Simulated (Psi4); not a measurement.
# CH2Se (methaneselone): PBE/def2-TZVPP

What is the vertical singlet–triplet gap of CH2Se (methaneselone) at PBE/def2-TZVPP? 

The results are computed with Psi4 1.11.

## Step 1: The molecule

CH2Se: 4 atoms, total charge 0, spin state singlet. As SMILES, `C=[Se]`. Geometry: relaxed at PBE0-D4/def2-TZVP.

Bond lengths: C1–Se2 1.741 Å, C1–H3 1.087 Å, C1–H4 1.087 Å. Angles: Se2–C1–H3 121.8°, Se2–C1–H4 121.8°, H3–C1–H4 116.4°.

## Step 2: Energy and forces at PBE/def2-TZVPP

Input file input.in:

```
memory 2200 MB

molecule {
  C     -0.24460615    -0.05183519    -0.12884153
  Se     2.61558883     0.55440785     1.37795050
  H     -1.10838106    -1.91567206    -0.10123263
  H     -1.26260161     1.41309940    -1.14783855
  units au
  symmetry c1
}

set reference rks
set puream true
set e_convergence 1e-09
set d_convergence 1e-08
set scf_type pk
set dft_radial_points 99
set dft_spherical_points 590

result, w = gradient("pbe/def2-TZVPP", return_wfn=True)
oeprop(w, "WIBERG_LOWDIN_INDICES", "DIPOLE", "MULLIKEN_CHARGES", title="PBE")
```

Started as:

```bash
psi4 input.in input.out -n 1
```

input.out:

```text
[...]
  Running in c1 symmetry.
[...]
  Nuclear repulsion =   82.595050638691120
[...]
  Multiplicity = 1
[...]
  Nalpha       = 21
  Nbeta        = 21
[...]
    Number of basis functions: 107
[...]
   @RKS iter   1: -2439.55916635717767   -1.70563e+00   2.05818e-02 ADIIS/DIIS
[...]
   @RKS iter  12: -2440.41989921504410   -6.36646e-12   1.44459e-09 DIIS
[...]
    Orbital Energies [Eh]
    ---------------------
    Doubly Occupied:
       1A   -452.099958     2A    -57.411737     3A    -51.561202
       4A    -51.559723     5A    -51.556527     6A     -9.951265
       7A     -7.543016     8A     -5.535869     9A     -5.532067
      10A     -5.521427    11A     -1.975870    12A     -1.974743
      13A     -1.966662    14A     -1.964220    15A     -1.962467
      16A     -0.705758    17A     -0.546438    18A     -0.412625
      19A     -0.343679    20A     -0.279431    21A     -0.193576
[...]
  @RKS Final Energy: -2440.41989921504410
   => Energetics <=
    Nuclear Repulsion Energy =             82.5950506386911201
    One-Electron Energy =               -3559.8949330470845780
    Two-Electron Energy =                1129.7193544277070032
    DFT Exchange-Correlation Energy =     -92.8393712343575714
    Empirical Dispersion Energy =           0.0000000000000000
    VV10 Nonlocal Energy =                  0.0000000000000000
    Total Energy =                      -2440.4198992150440972
[...]
  -Total Gradient:
     Atom            X                  Y                   Z
    ------   -----------------  -----------------  -----------------
       1        0.006106987086     0.001299552978     0.003217622592
       2       -0.010929067775    -0.002317187785    -0.005757888660
       3        0.002241809658     0.004127809506     0.000131358855
       4        0.002578573096    -0.003110534618     0.002408012688
[...]
 Multipole Moments:
 ------------------------------------------------------------------------------------
     Multipole            Electronic (a.u.)      Nuclear  (a.u.)        Total (a.u.)
 ------------------------------------------------------------------------------------
 L = 1.  Multiply by 2.5417464519 to convert [e a0] to [Debye]
 Dipole X            :          5.5003482           -5.9909817           -0.4906335
 Dipole Y            :          1.1658666           -1.2698649           -0.1039983
 Dipole Z            :          2.8976796           -3.1561601           -0.2584805
 Magnitude           :                                                    0.5642243
[...]
  Mulliken Charges: (a.u.)
   Center  Symbol    Alpha    Beta     Spin     Total
       1     C     3.10750  3.10750  0.00000 -0.21499
       2    SE    17.01976 17.01976  0.00000 -0.03952
       3     H     0.43637  0.43637  0.00000  0.12726
       4     H     0.43637  0.43637  0.00000  0.12726
   Total alpha = 21.00000, Total beta = 21.00000, Total charge =  0.00000
  Wiberg Bond Indices using Orthogonal Lowdin Orbitals:
[...]
```

Wall time 21 s (1 thread of Intel Xeon Platinum 8488C (Sapphire Rapids), shared host); peak memory 0.8 GiB.

## Step 3: The triplet

Input file ch2se.xyz:

```xyz
4
CH2Se
C     -0.129440    -0.027430    -0.068180
Se     1.384110     0.293380     0.729180
H     -0.586530    -1.013730    -0.053570
H     -0.668140     0.747780    -0.607410
```

Input file run.py:

```python
import psi4

psi4.set_memory(2200000000)
psi4.set_num_threads(1)
psi4.set_output_file('output.dat', False)

with open('ch2se.xyz') as f:
    atoms = ''.join(f.readlines()[2:])
m = psi4.geometry('0 3\n' + atoms + 'symmetry c1')

options = {'basis': 'def2-TZVPP', 'reference': 'uks', 'puream': True, 'e_convergence': 1e-09, 'd_convergence': 1e-08, 'scf_type': 'pk', 'dft_radial_points': 99, 'dft_spherical_points': 590, 'maxiter': 100}
psi4.set_options(options)

energy_value, wavefunction = psi4.gradient('pbe', molecule=m, return_wfn=True)
psi4.oeprop(wavefunction, 'MULLIKEN_CHARGES', 'WIBERG_LOWDIN_INDICES', 'MAYER_INDICES')
print('gradient / Eh bohr^-1')
print(energy_value.np.round(6))
print(f'energy = {wavefunction.energy():.10f} Eh')
```

Started as:

```bash
python run.py
```

output.dat:

```text
[...]
  Running in c1 symmetry.
[...]
  Nuclear repulsion =   82.595050733865449
[...]
  Multiplicity = 3
[...]
  Nalpha       = 22
  Nbeta        = 20
[...]
    Number of basis functions: 107
[...]
   @UKS iter   1: -2439.45121485499885   -1.59768e+00   2.06156e-02 DIIS/ADIIS
[...]
   @UKS iter  12: -2440.36547026896551   -4.04725e-11   8.24240e-09 DIIS
[...]
   @S^2 Observed:                2.004131671E+00
[...]
  @UKS Final Energy: -2440.36547026896551
   => Energetics <=
    Nuclear Repulsion Energy =             82.5950507338654489
    One-Electron Energy =               -3559.1819532701192657
    Two-Electron Energy =                1129.0867492307065731
    DFT Exchange-Correlation Energy =     -92.8653169634182802
    Empirical Dispersion Energy =           0.0000000000000000
    VV10 Nonlocal Energy =                  0.0000000000000000
    Total Energy =                      -2440.3654702689655096
[...]
 Multipole Moments:
 ------------------------------------------------------------------------------------
     Multipole            Electronic (a.u.)      Nuclear  (a.u.)        Total (a.u.)
 ------------------------------------------------------------------------------------
 L = 1.  Multiply by 2.5417464519 to convert [e a0] to [Debye]
 Dipole X            :          5.8836836           -5.9909817           -0.1072981
 Dipole Y            :          1.2471178           -1.2698650           -0.0227472
 Dipole Z            :          3.0996239           -3.1561600           -0.0565361
 Magnitude           :                                                    0.1233963
[...]
  -Total Gradient:
     Atom            X                  Y                   Z
    ------   -----------------  -----------------  -----------------
       1        0.041424444690     0.008784228173     0.021821857643
       2       -0.041636788110    -0.008825521200    -0.021934792462
       3       -0.000027002758     0.002860896053    -0.000837473997
       4        0.000237868205    -0.002819916345     0.000949630152
[...]
  Mulliken Charges: (a.u.)
   Center  Symbol    Alpha    Beta     Spin     Total
       1     C     3.53437  2.79513  0.73924 -0.32950
       2    SE    17.56298 16.32152  1.24145  0.11550
       3     H     0.45133  0.44167  0.00965  0.10700
       4     H     0.45132  0.44167  0.00965  0.10700
   Total alpha = 22.00000, Total beta = 20.00000, Total charge = -0.00000
  Mayer Bond Indices:
  Total Bond Index:
  Irrep: 1 Size: 4 x 4
[...]
```

The script printed:

```text
gradient / Eh bohr^-1
[[ 4.1424e-02  8.7840e-03  2.1822e-02]
 [-4.1637e-02 -8.8260e-03 -2.1935e-02]
 [-2.7000e-05  2.8610e-03 -8.3700e-04]
 [ 2.3800e-04 -2.8200e-03  9.5000e-04]]
energy = -2440.3654702690 Eh
```

Run time: 26 s. Hardware: 1 thread of Intel Xeon Platinum 8488C (Sapphire Rapids), shared host; peak memory 0.8 GiB.

## Step 4: Summary of results

Level: PBE/def2-TZVPP.

| quantity | value |
| --- | --- |
| singlet: total energy | -2440.41990 Eh |
| singlet: dipole moment | 1.43 D |
| singlet: HOMO energy | -5.27 eV |
| singlet: LUMO energy | -3.69 eV |
| singlet: HOMO–LUMO gap | 1.58 eV |
| singlet: largest force on an atom | 0.646 eV/Å |
| triplet: total energy | -2440.36547 Eh |
| triplet: dipole moment | 0.31 D |
| triplet: HOMO energy (highest over α and β) | -3.86 eV |
| triplet: ⟨S²⟩ | 2.004 |
| triplet: largest force on an atom | 2.462 eV/Å |
| vertical energy of the triplet above the singlet | 1.481 eV |

At this shape the triplet lies 1.48 eV (34 kcal/mol) above the singlet. The largest force (singlet) is 0.65 eV/Å: the shape isn't a stationary point for this species at this level. Mulliken charges (singlet) run from -0.21 on C1 to +0.13 on H3. Mulliken charges (triplet) run from -0.33 on C1 to +0.12 on Se2.
